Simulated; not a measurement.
# ThTe2 (rutile): the equilibrium volume, part 3 of 3

Aim: the volume at which the pressure of ThTe2 (rutile) vanishes. This structure was made by substitution into a known type, so it needn't be the compound's stable form.

DFT PBEsol, scalar-relativistic, plane waves, PAW. The steps go on from the part before.

## (6) Next volume: 42.986 Å³/atom, shape and atoms relaxed (PBEsol, 4×4×4 mesh)

Contents of input.yaml:

```yaml
crystal:
  lattice:
    - [7.5070156586, 0.0, 0.0]
    - [0.0, 7.5070156586, 0.0]
    - [0.0, 0.0, 4.5766511477]
  atoms:
    - { symbol: Th, position: [0.0, 0.0, 0.0] }
    - { symbol: Th, position: [0.5, 0.5, 0.5] }
    - { symbol: Te, position: [0.3045463089, 0.3045463089, 0.0] }
    - { symbol: Te, position: [0.8045463089, 0.1954536911, 0.5] }
    - { symbol: Te, position: [0.1954536911, 0.8045463089, 0.5] }
    - { symbol: Te, position: [0.6954536911, 0.6954536911, 0.0] }
basis:
  ecutwfc: 420
  ecutrho_ratio: 4
kpoints:
  mp_grid: { grid: [4, 4, 4] }
hamiltonian:
  xc: pbesol
scf:
  occupations: { method: gaussian, width: 0.05 }
output:
  forces: true
  stress: true
  eigenvalues: true
relax:
  f_tol: 0.04
  max_steps: 40
  cell: { stress_tol: 0.4, fix: [volume] }
```

Standard output:

```text
Warning: RAYON_NUM_THREADS=4 ignored (pool sized by the plan → 4); use --threads N
Engine: dft, x86_64-unknown-linux-gnu
Pseudopotentials: kind: paw
Pseudopotential: Th, paw, valence charge 12, recommended cutoff 420 eV (normal), Th.paw
Pseudopotential: Te, paw, valence charge 16, recommended cutoff 420 eV (normal), Te.paw
Functional definition: PBEsol
  exchange = pbesol_x
  correlation = pbesol_c
Crystal: 6 atoms, lattice volume = 257.918 Å³
Basis set: ecut = 420 eV, 5079 PW (Γ), exchange–correlation on 108×108×64 points (8 copies of the dense FFT grid, shifted against one another)
Bands: 53, of which v1, the nominal top of the filled ones, is band 44 counted from 1 (43 counted from 0)
Symmetry: 16 space group operations
Space group: P42/mnm (ITA 136), of the structure as read, at distance tolerance 6.4e-5 Å
k-points: 18 of 64
Non-local potential: Th, projectors of the file, l = 0: 3, l = 1: 2, l = 2: 2, l = 3: 3
Non-local potential: Te, projectors of the file, l = 0: 2, l = 1: 2, l = 2: 2, l = 3: 2
PAW form: soft (Blöchl's): semilocal exchange-correlation on the pseudo side does not see the compensation charge
PAW frozen core: Th, regenerated for the run's functional, and the local potential with it (the file was generated under x = pbe(κ = 0.804, μ = 0.2195149727645171), c = pbe(β = 0.06672455060314922))
PAW frozen core: Te, regenerated for the run's functional, and the local potential with it (the file was generated under x = pbe(κ = 0.804, μ = 0.2195149727645171), c = pbe(β = 0.06672455060314922))
PAW one-centre angular grid: Th, 590 points (default); XC on 64 Gauss nodes
PAW one-centre angular grid: Te, 590 points (default); XC on 64 Gauss nodes
Initial density: superposition of atomic densities (neutral atoms: chi_scale 0, normalization atom), corrected by the library's trained network
Initial wavefunctions: pseudopotential atomic-orbital guess
Functional: x = pbesol(κ = 0.804, μ = 0.12345679012345678), c = pbesol(β = 0.046)
SCF iter   1: F=—  HF=-53723.923167 eV  |F-HF|=—  |Δ(HF+E_count)|=         —  Δρ=2.21e-3  dr2=1.07e-2  ethr=1.77e-3  ⟨swp⟩=7.5  Hψ=3505  notcnv=0
preconditioner: auto → Resta (q_TF=auto, 2.281 Å⁻¹)  ε∞=6.4  [insulator: Δε(μ)=0.639 eV  Ē_g=5.627 eV  σ=0.050 eV  W_gap=1.00  n_scr=46 (ndim 8)  ℏωp=13.1 eV  f_vac=0.095  D(μ)=0.00/eV (n_scr^D=0)  ε∞_Penn≈6.4]
SCF iter   2: F=—  HF=-53723.918465 eV  |F-HF|=—  |Δ(HF+E_count)|=   4.70e-3  Δρ=1.38e-3  dr2=3.24e-3  ethr=1.21e-5  ⟨swp⟩=2.6  Hψ=1970  notcnv=0  defer=33
SCF iter   3: F=—  HF=-53723.920496 eV  |F-HF|=—  |Δ(HF+E_count)|=   2.03e-3  Δρ=3.71e-4  dr2=2.92e-4  ethr=3.68e-6  ⟨swp⟩=2.0  Hψ=1636  notcnv=0  defer=33
SCF iter   4: F=—  HF=-53723.920386 eV  |F-HF|=—  |Δ(HF+E_count)|=   1.09e-4  Δρ=1.53e-4  dr2=6.76e-5  ethr=3.32e-7  ⟨swp⟩=2.0  Hψ=1626  notcnv=0  defer=33
SCF iter   5: F=—  HF=-53723.920592 eV  |F-HF|=—  |Δ(HF+E_count)|=   2.05e-4  Δρ=3.82e-5  dr2=9.72e-6  ethr=7.69e-8  ⟨swp⟩=2.0  Hψ=1626  notcnv=0  defer=33
SCF iter   6: F=—  HF=-53723.920610 eV  |F-HF|=—  |Δ(HF+E_count)|=   1.79e-5  Δρ=1.63e-5  dr2=1.51e-6  ethr=1.10e-8  ⟨swp⟩=2.0  Hψ=1158  notcnv=0  defer=33
SCF iter   7: F=—  HF=-53723.920611 eV  |F-HF|=—  |Δ(HF+E_count)|=   1.28e-6  Δρ=5.88e-6  dr2=1.90e-7  ethr=1.72e-9  ⟨swp⟩=2.0  Hψ=1613  notcnv=0  defer=33
SCF iter   8: F=-53723.920611 eV  HF=-53723.920611 eV  |F-HF|=1.47e-9  |Δ(HF+E_count)|=   5.95e-8  Δρ=1.45e-6  dr2=9.79e-9  ethr=1.14e-10  ⟨swp⟩=12.8  Hψ=4772  notcnv=0
SCF 1 converged in 8 iterations: F = -53723.920611 eV  dr2 = 9.79e-9
relax step   1: F+E_penalty+E_count = -53723.92061086 eV  Δ(F+E_penalty+E_count) = +0.000e0 eV  max|allowed force component| = 1.525e-1 eV/Å  Δτ_max = 0.0000 Å  P = -1.922 GPa  Ω = 257.918 Å³  fix = [volume]  reactions: volume -1.922 GPa  (8 SCF iters, dr2 threshold 1.00e-7 eV, accepted)
[... 12 lines left out ...]
relax step   2: F+E_penalty+E_count = -53723.94646427 eV  Δ(F+E_penalty+E_count) = -2.585e-2 eV  max|allowed force component| = 2.625e-2 eV/Å  Δτ_max = 0.0294 Å  P = -2.373 GPa  Ω = 257.918 Å³  energy of the carried Pulay correction = -4.741e-18 eV  fix = [volume]  reactions: volume -2.373 GPa  (6 SCF iters, dr2 threshold 6.00e-7 eV, accepted)
[... 10 lines left out ...]
relax step   3: F+E_penalty+E_count = -53723.94648092 eV  Δ(F+E_penalty+E_count) = -1.666e-5 eV  max|allowed force component| = 2.628e-2 eV/Å  Δτ_max = 0.0000 Å  P = -2.374 GPa  Ω = 257.918 Å³  fix = [volume]  reactions: volume -2.374 GPa  stress off target by 1.62e-1 GPa on what of the cell is left free  SCF on the basis re-selected at this cell (its energy is not comparable with the rows above)  (5 SCF iters)
basis re-selected at this cell: Δ(F+E_penalty+E_count) = -1.666e-5 eV, ΔP = -0.000 GPa vs the last step (what re-selecting the basis moved, of the pressure what is left beyond the Pulay correction that the steps carried, after the strain that the cell walked since its last selection, with what the two solves' SCF thresholds leave and, on support functions, any second-order correction that the steps lacked; it is no measure of the basis error at this ecutwfc). The dense FFT grid was sized anew with the basis: this SCF ran on 50×50×32 points, the steps before it on 54×54×32, so part of this shift can come from that change (see relax.cell in the input reference). This SCF's stress stands 1.62e-1 GPa from its target on what of the cell is left free (relax.cell.stress_tol is 4.00e-1 GPa) and its largest allowed force component is 2.63e-2 eV/Å (relax.f_tol is 4.00e-2 eV/Å): within both
SCF converged after 5 iterations
Free energy (F): -53723.946481 eV
Harris-Foulkes:  -53723.946481 eV  (|F-HF|=2.38e-9)
Internal energy: -53723.946481 eV  (E = F + TS)
E sigma→0 (E₀):  -53723.946481 eV
Fermi energy:    7.382797 eV
--- Per-component energies (eV) ---
  E_band       = -1320.814676
  E_kinetic    = 1169.021788
  E_local      = -7403.843573  (includes V_loc(G=0)·N_el)
  E_nonlocal   = -906.777658
  E_hartree    = 4105.013030
  E_xc         = -1261.299214
  E_vxc        = -766.819197  (∫ρ·V_xc dr)
  E_paw        = -42090.542085  (= ΣΔE_a)
  E_vpaw       = -1622.422052  (= ΣTr[D̂ρ^β])
  E_aug_tail   = -0.000764  (compensation charges beyond the density's cutoff)
  E_ewald      = -7337.291922
  E_core_change = 1.773918  (= ΣΔE_core)
  E_smearing   = -0.000000  (= −TS)
  E_closure    = 0.000000  (closes the sum)
  Σ components = -53723.946481   (vs F -53723.946481, Δ=0.00e0)
--- Forces (eV/Å), atoms counted from 1 ---
  atom   1  Th    -0.00000000    -0.00000000    -0.00000000
  atom   2  Th    -0.00000000    -0.00000000    -0.00000000
  atom   3  Te     0.02628350     0.02628350    -0.00000000
  atom   4  Te     0.02628350    -0.02628350    -0.00000000
  atom   5  Te    -0.02628350     0.02628350     0.00000000
  atom   6  Te    -0.02628350    -0.02628350     0.00000000
  max |Σ_I F_I| component: 3.47e-18 eV/Å
--- Stress (GPa, compression-positive) ---
       -2.455018      -0.000000       0.000000
       -0.000000      -2.455018       0.000000
        0.000000       0.000000      -2.211408
  P = ⅓ Tr σ = -2.3738 GPa (-23.738 kbar)
--- Band table (eV; the first three rows and the last of 18) ---
  k-point 0: bands = ["-33.0053", "-33.0040", "-28.8425", "-28.8414", "-28.8410", "-28.8407", "-28.8407", "-28.8405", "-28.8405", "-28.8404", "-28.8224", "-28.8222", "-28.8222", "-28.8213", "-28.8101", "-28.8101", "-28.8091", "-28.8087", "-28.8049", "-28.8044", "-28.8044", "-28.8040", "-10.9855", "-10.9855", "-10.8912", "-10.8912", "-10.8706", "-10.8532", "-3.8255", "-3.2816", "-2.7987", "-2.7987", "2.8294", "3.6561", "4.1281", "4.6708", "4.6708", "5.2618", "5.2618", "5.6946", "6.1776", "6.2094", "6.2094", "7.1039", "7.6617", "8.0228", "8.6470", "8.6470", "8.6769", "8.7635", "8.7635", "8.7647", "8.8115"]
[... 3 lines left out ...]
--- Relaxed structure (2 steps of the walk, 2 accepted, 1 SCFs on fresh bases) ---
  F+E_penalty+E_count = -53723.94648092 eV   max|allowed force component| = 2.628e-2 eV/Å   (the final SCF, on the basis selected at the relaxed cell)
  cell:  # Å, volume = 257.9185 Å³
    - [7.460635363513789, 9.085321794291376e-34, 0.0]
    - [9.085321794291376e-34, 7.460635363513789, 0.0]
    - [0.0, 0.0, 4.633731065254991]
  atoms:
    - { symbol: Th, position: [1.540535373724726e-19, 7.702676868623686e-20, 0.0] }
    - { symbol: Th, position: [0.5, 0.5, 0.5000000000000001] }
    - { symbol: Te, position: [0.301774335107384, 0.301774335107384, 0.0] }
    - { symbol: Te, position: [0.8017743351073838, 0.19822566489261606, 0.5000000000000001] }
    - { symbol: Te, position: [0.19822566489261606, 0.8017743351073838, 0.5000000000000001] }
    - { symbol: Te, position: [0.6982256648926161, 0.6982256648926161, 0.0] }
```

Wall time 52 s (4 threads of an x86-64 CPU, shared host); peak memory 0.81 GiB.

Step by step:

```
step  energy from step 1 (meV/atom)  largest force component (eV/Å)  pressure (GPa)  volume (Å³/atom)
   1                            0.0                           0.152           -1.92            42.986
   2                           -4.3                           0.026           -2.37            42.986
   3                           -4.3                           0.026           -2.37            42.986
```

Step 1 is the start. Step 3 repeats the geometry before it on a plane-wave basis chosen anew for the final cell, which leaves the energy as it was. The run keeps the 16 symmetry operations that it found, so it can't reach a distortion that breaks them.

Read off: volume 42.986 Å³/atom, pressure -2.37 GPa, mesh gap 0.56 eV.

## (7) Volume 40.837 Å³/atom, shape and atoms relaxed (PBEsol, 4×4×4 mesh)

Contents of input.yaml:

```yaml
crystal:
  lattice:
    - [7.3341594833, 0.0, 0.0]
    - [0.0, 7.3341594833, 0.0]
    - [0.0, 0.0, 4.5551780753]
  atoms:
    - { symbol: Th, position: [0.0, 0.0, 0.0] }
    - { symbol: Th, position: [0.5, 0.5, 0.5] }
    - { symbol: Te, position: [0.3017743351, 0.3017743351, 0.0] }
    - { symbol: Te, position: [0.8017743351, 0.1982256649, 0.5] }
    - { symbol: Te, position: [0.1982256649, 0.8017743351, 0.5] }
    - { symbol: Te, position: [0.6982256649, 0.6982256649, 0.0] }
basis:
  ecutwfc: 420
  ecutrho_ratio: 4
kpoints:
  mp_grid: { grid: [4, 4, 4] }
hamiltonian:
  xc: pbesol
scf:
  occupations: { method: gaussian, width: 0.05 }
output:
  forces: true
  stress: true
  eigenvalues: true
relax:
  f_tol: 0.04
  max_steps: 40
  cell: { stress_tol: 0.4, fix: [volume] }
```

Standard output, cut to the lines that bear on the results:

```text
Warning: RAYON_NUM_THREADS=4 ignored (pool sized by the plan → 4); use --threads N
[...]
[... 4 set-up lines as earlier in the session ...]
[...]
Crystal: 6 atoms, lattice volume = 245.023 Å³
[...]
    - [0.0, 0.0, 4.620887334679267]
  atoms:
    - { symbol: Th, position: [-1.0503889089254794e-34, 7.884218498051505e-20, 0.0] }
    - { symbol: Th, position: [0.5, 0.5, 0.49999999999999994] }
    - { symbol: Te, position: [0.3015559314001196, 0.3015559314001196, 0.0] }
    - { symbol: Te, position: [0.8015559314001196, 0.19844406859988037, 0.49999999999999994] }
    - { symbol: Te, position: [0.19844406859988037, 0.8015559314001196, 0.49999999999999994] }
    - { symbol: Te, position: [0.6984440685998805, 0.6984440685998805, 0.0] }
```

Wall time 58 s (4 threads of an x86-64 CPU, shared host); peak memory 0.79 GiB.

How the relaxation went:

```
step  energy from step 1 (meV/atom)  largest force component (eV/Å)  pressure (GPa)  volume (Å³/atom)
   1                            0.0                           0.095            0.02            40.837
   2                           -1.5                           0.044           -0.22            40.837
   3                           -1.8                           0.000           -0.18            40.837
   4                           -1.8                           0.000           -0.18            40.837
```

Step 1 is the start. Step 4 repeats the geometry before it on a plane-wave basis chosen anew for the final cell, which leaves the energy as it was. The run keeps the 16 symmetry operations that it found, so it can't reach a distortion that breaks them.

Result: volume 40.837 Å³/atom, pressure -0.18 GPa, mesh gap 0.50 eV.

## (8) The same volume on a finer mesh, shape and atoms relaxed

Contents of input.yaml:

```yaml
crystal:
  lattice:
    - [7.2818267079, 0.0, 0.0]
    - [0.0, 7.2818267079, 0.0]
    - [0.0, 0.0, 4.6208873347]
  atoms:
    - { symbol: Th, position: [0.0, 0.0, 0.0] }
    - { symbol: Th, position: [0.5, 0.5, 0.5] }
    - { symbol: Te, position: [0.3015559314, 0.3015559314, 0.0] }
    - { symbol: Te, position: [0.8015559314, 0.1984440686, 0.5] }
    - { symbol: Te, position: [0.1984440686, 0.8015559314, 0.5] }
    - { symbol: Te, position: [0.6984440686, 0.6984440686, 0.0] }
basis:
  ecutwfc: 420
  ecutrho_ratio: 4
kpoints:
  mp_grid: { grid: [4, 4, 6] }
hamiltonian:
  xc: pbesol
scf:
  occupations: { method: gaussian, width: 0.05 }
output:
  forces: true
  stress: true
  eigenvalues: true
relax:
  f_tol: 0.01
  max_steps: 40
  cell: { stress_tol: 0.1, fix: [volume] }
```

Standard output, cut to the lines that bear on the results:

```text
Warning: RAYON_NUM_THREADS=4 ignored (pool sized by the plan → 4); use --threads N
[...]
[... 4 set-up lines as earlier in the session ...]
[...]
Crystal: 6 atoms, lattice volume = 245.023 Å³
[...]
    - [7.2818267079, 0.0, 0.0]
    - [0.0, 7.2818267079, 0.0]
    - [0.0, 0.0, 4.6208873347]
  atoms:
    - { symbol: Th, position: [0.0, 0.0, 0.0] }
    - { symbol: Th, position: [0.49999999999999994, 0.49999999999999994, 0.49999999999999994] }
    - { symbol: Te, position: [0.3015559314, 0.3015559314, 0.0] }
    - { symbol: Te, position: [0.8015559313999999, 0.19844406859999997, 0.49999999999999994] }
    - { symbol: Te, position: [0.19844406859999997, 0.8015559313999999, 0.49999999999999994] }
    - { symbol: Te, position: [0.6984440685999999, 0.6984440685999999, 0.0] }
```

It took 40 s on 4 threads of an x86-64 CPU, shared host; peak memory 0.83 GiB.

Step by step:

```
step  energy from step 1 (meV/atom)  largest force component (eV/Å)  pressure (GPa)  volume (Å³/atom)
   1                            0.0                           0.002           -0.21            40.837
   2                            0.0                           0.002           -0.21            40.837
```

Step 1 is the start. Step 2 repeats the geometry before it on a plane-wave basis chosen anew for the final cell, which leaves the energy as it was.

In short: volume 40.837 Å³/atom, pressure -0.21 GPa, mesh gap 0.50 eV.

## (9) Volume 40.674 Å³/atom, shape and atoms relaxed

Edit input.yaml of step 8 so:

```diff
@@ -2,5 +2,5 @@
   lattice:
-    - [7.2818267079, 0.0, 0.0]
-    - [0.0, 7.2818267079, 0.0]
-    - [0.0, 0.0, 4.6208873347]
+    - [7.2721046313, 0.0, 0.0]
+    - [0.0, 7.2721046313, 0.0]
+    - [0.0, 0.0, 4.6147179184]
   atoms:
```

Standard output, cut to the lines that bear on the results:

```text
Warning: RAYON_NUM_THREADS=4 ignored (pool sized by the plan → 4); use --threads N
[...]
[... 4 set-up lines as earlier in the session ...]
[...]
Crystal: 6 atoms, lattice volume = 244.042 Å³
[...]
  cell:  # Å, volume = 244.0425 Å³
    - [7.2721046313, 0.0, 0.0]
    - [0.0, 7.2721046313, 0.0]
    - [0.0, 0.0, 4.6147179184]
  atoms:
    - { symbol: Th, position: [0.0, 0.0, 0.0] }
    - { symbol: Th, position: [0.5, 0.5, 0.5] }
    - { symbol: Te, position: [0.3015559314, 0.3015559314, 0.0] }
    - { symbol: Te, position: [0.8015559314, 0.1984440686, 0.5] }
    - { symbol: Te, position: [0.1984440686, 0.8015559314, 0.5] }
    - { symbol: Te, position: [0.6984440686000001, 0.6984440686000001, 0.0] }
```

Run time: 33 s. Hardware: 4 threads of an x86-64 CPU, shared host; peak memory 0.83 GiB.

Relaxation path:

```
step  energy from step 1 (meV/atom)  largest force component (eV/Å)  pressure (GPa)  volume (Å³/atom)
   1                            0.0                           0.006           -0.01            40.674
   2                            0.0                           0.006           -0.01            40.674
```

Step 1 is the start. Step 2 repeats the geometry before it on a plane-wave basis chosen anew for the final cell, which leaves the energy as it was.

Read off: volume 40.674 Å³/atom, pressure -0.01 GPa, gap on the mesh 0.50 eV.

## (10) The way to zero pressure

```
step   level   mesh       relaxed  volume (Å³/atom)  pressure (GPa)
   2  PBEsol  4×4×4       nothing            49.292           -6.54
   3  PBEsol  4×4×4  shape, atoms            49.292           -5.06
   4  PBEsol  4×4×4  shape, atoms            47.630           -4.80
   5  PBEsol  4×4×4  shape, atoms            45.249           -3.89
   6  PBEsol  4×4×4  shape, atoms            42.986           -2.37
   7  PBEsol  4×4×4  shape, atoms            40.837           -0.18
   8  PBEsol  4×4×6  shape, atoms            40.837           -0.21
   9  PBEsol  4×4×6  shape, atoms            40.674           -0.01
```

The cell before and after:

| cell as typed | before | after | change |
| --- | --- | --- | --- |
| a (Å) | 7.715 | 7.272 | -5.7 % |
| b (Å) | 7.715 | 7.272 | -5.7 % |
| c (Å) | 4.969 | 4.615 | -7.1 % |
| volume (Å³/atom) | 49.292 | 40.674 | -17.5 % |
| shortest distance (Å) | 3.271 | 3.080 | -5.8 % |
| space group | P4_2/mnm | P4_2/mnm | same |

## (11) Results

What follows sums up all 3 parts. Changes of volume or cell count from the first structure of part 1.

| quantity | value |
| --- | --- |
| volume | 40.674 Å³/atom |
| pressure | -0.01 GPa |
| conventional cell | a = 7.272 Å, b = 7.272 Å, c = 4.615 Å, α = 90.00°, β = 90.00°, γ = 90.00° |
| gap on the mesh | 0.50 eV |

From the first run shown, the volume went from 49.29 to 40.67 Å³/atom (-17.5 %) in 8 runs, where the pressure is zero within 0.01 GPa. Spin–orbit coupling is left out, though the cell holds Th; in elements this heavy it can shift levels and gaps by tenths of an eV.

The gaps are Kohn-Sham values of a semilocal functional, not quasiparticle or optical gaps. Such gaps usually fall short of the measured ones; spin-orbit coupling, left out here, narrows gaps with Te, so the two errors partly cancel.
